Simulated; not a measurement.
# CH2NO (SMILES C=N[O]) at U-revPBE/STO-3G

Aim: the electronic atomisation energy of CH2NO at U-revPBE/STO-3G, from 5 runs. 

The results are computed with an electronic-structure code.

58 further runs of the same task are left out: 58 set aside as unsound or not needed.

### 1 The molecule

CH2NO has 5 atoms, charge 0, and is taken as a doublet. As SMILES, `C=N[O]`. The shape is that of a GFN2-xTB optimisation.

Bond lengths: C1–N2 1.249 Å, N2–O3 1.213 Å, C1–H4 1.088 Å, C1–H5 1.076 Å. Angles: C1–N2–O3 141.9°, N2–C1–H4 123.2°, N2–C1–H5 118.4°, H4–C1–H5 118.4°.

### 2 A single-point energy at U-revPBE/STO-3G

File in.yaml:

```yaml
crystal:
  periodic: [false, false, false]
  atoms:
    - {symbol: C, position_ang: [-0.360350, 0.293030, -0.157290]}
    - {symbol: "N", position_ang: [0.651970, -0.149800, 0.425370]}
    - {symbol: O, position_ang: [1.319840, -1.154690, 0.548480]}
    - {symbol: H, position_ang: [-0.973290, -0.307680, -0.826120]}
    - {symbol: H, position_ang: [-0.638170, 1.319140, 0.009570]}
basis:
  gaussian: {orbitals: STO-3G}
magnetization: {spin_polarized: true, initial_magnetization: 1}
hamiltonian: {xc: {name: revPBE}}
accuracy: high
```

On the command line:

```bash
$ dft run in.yaml --threads 1 --pin off --max-ram 2610MiB --events-out events.jsonl --progress --plain --runs-dir runs
```

Output:

```text
Warning: RAYON_NUM_THREADS=1 ignored (pool sized by the plan → 1); use --threads N
Functional definition: revPBE
  name "revPBE"
  parameter kappa = 1.245
  parameter beta = 0.06672455060314922
  exchange = pbe_x(kappa = kappa, mu = beta*pi^2/3)
  correlation = pbe_c(beta = beta)
296 factors; integrals over basis functions are off by at most 2.3e-8 eV
mean field evaluation 1: about -4541.3003 eV, gradient 7.9e0 eV
mean field evaluation 2: about -4540.5788 eV, gradient 1.4e1 eV
mean field evaluation 4: about -4541.6276 eV, gradient 3.0e0 eV
mean field evaluation 8: about -4541.6172 eV, gradient 3.7e-2 eV
mean field evaluation 16: about -4541.6173 eV, gradient 7.2e-7 eV
mean field -4541.61728445 eV, -166.9013567848 hartree, gradient 1.7e-8 eV, S^2 0.753329; 0 other end points of the search recorded, 0 dependent functions left out
reference -4541.61728628 eV, -166.9013568520 hartree; 12, 11 occupied and 5, 6 virtual orbitals, 296 factors
Total energy: -4541.61728628 eV, -166.9013568520 hartree
```

Run time: 1.3 s. Hardware: 1 thread of Arm Neoverse V2, shared host; peak memory 0.12 GiB.

### 3 The C atom, same level

File job.yaml:

```yaml
crystal:
  periodic: [false, false, false]
  atoms:
    - symbol: C
      position_ang: [0.000000, 0.000000, 0.000000]
basis:
  gaussian:
    orbitals: STO-3G
magnetization:
  spin_polarized: true
  initial_magnetization: 2
hamiltonian:
  xc: {name: revPBE}
accuracy: high
```

Run the same way, it converges to -37.33887 Eh (log not shown).

### 4 The H atom

File in.yaml:

```yaml
crystal:
  periodic: [false, false, false]
  atoms:
    - {symbol: H, position_ang: [0.000000, 0.000000, 0.000000]}
basis:
  gaussian: {orbitals: STO-3G}
magnetization: {spin_polarized: true, initial_magnetization: 1}
hamiltonian: {xc: {name: revPBE}}
accuracy: high
```

On the command line:

```bash
$ dft run in.yaml --threads 1 --pin off --max-ram 2610MiB --events-out events.jsonl --progress --plain --runs-dir runs
```

Output:

```text
Warning: RAYON_NUM_THREADS=1 ignored (pool sized by the plan → 1); use --threads N
[... 6 set-up lines as earlier in the session ...]
1 factors; integrals over basis functions are off by at most 4.6e-10 eV
mean field evaluation 1: about -12.7921 eV, gradient 0.0e0 eV
mean field evaluation 2: about -12.7921 eV, gradient 0.0e0 eV
mean field -12.79208501 eV, -0.4701004535 hartree, gradient 0.0e0 eV, S^2 0.750000; 0 other end points of the search recorded, 0 dependent functions left out
reference -12.79208638 eV, -0.4701005037 hartree; 1, 0 occupied and 0, 1 virtual orbitals, 1 factors
Total energy: -12.79208638 eV, -0.4701005037 hartree
```

It took 0.06 s on 1 thread of Arm Neoverse V2, shared host.

### 5 The N atom

File input.yaml:

```yaml
crystal:
  periodic: [false, false, false]
  atoms:
    - {symbol: N, position_ang: [0.000000, 0.000000, 0.000000]}
basis:
  gaussian:
    orbitals: STO-3G
magnetization:
  spin_polarized: true
  initial_magnetization: 3
hamiltonian:
  xc: {name: revPBE}
accuracy: high
```

Run the same way, it converges to -53.87487 Eh (log not shown).

### 6 The O atom, same level

File run.yaml:

```yaml
crystal:
  periodic: [false, false, false]
  atoms:
    - symbol: O
      position_ang: [0.000000, 0.000000, 0.000000]
basis:
  gaussian: {orbitals: STO-3G}
magnetization: {spin_polarized: true, initial_magnetization: 2}
hamiltonian: {xc: {name: revPBE}}
accuracy: high
```

Run the same way, it converges to -74.01699 Eh (log not shown).

### 7 What came out

At U-revPBE/STO-3G:

```
                     quantity          value
       molecule: total energy  -166.90136 Eh
               molecule: ⟨S²⟩          0.753
         C atom: total energy   -37.33887 Eh
                 C atom: ⟨S²⟩          2.000
         H atom: total energy    -0.47010 Eh
                 H atom: ⟨S²⟩          0.750
         N atom: total energy   -53.87487 Eh
                 N atom: ⟨S²⟩          3.750
         O atom: total energy   -74.01699 Eh
                 O atom: ⟨S²⟩          2.000
electronic atomisation energy      19.876 eV
```

Taking the molecule apart into free atoms costs 19.88 eV (458 kcal/mol), before zero-point energy and without spin-orbit coupling. In a minimal basis such a difference can be off by several eV, whatever the method.
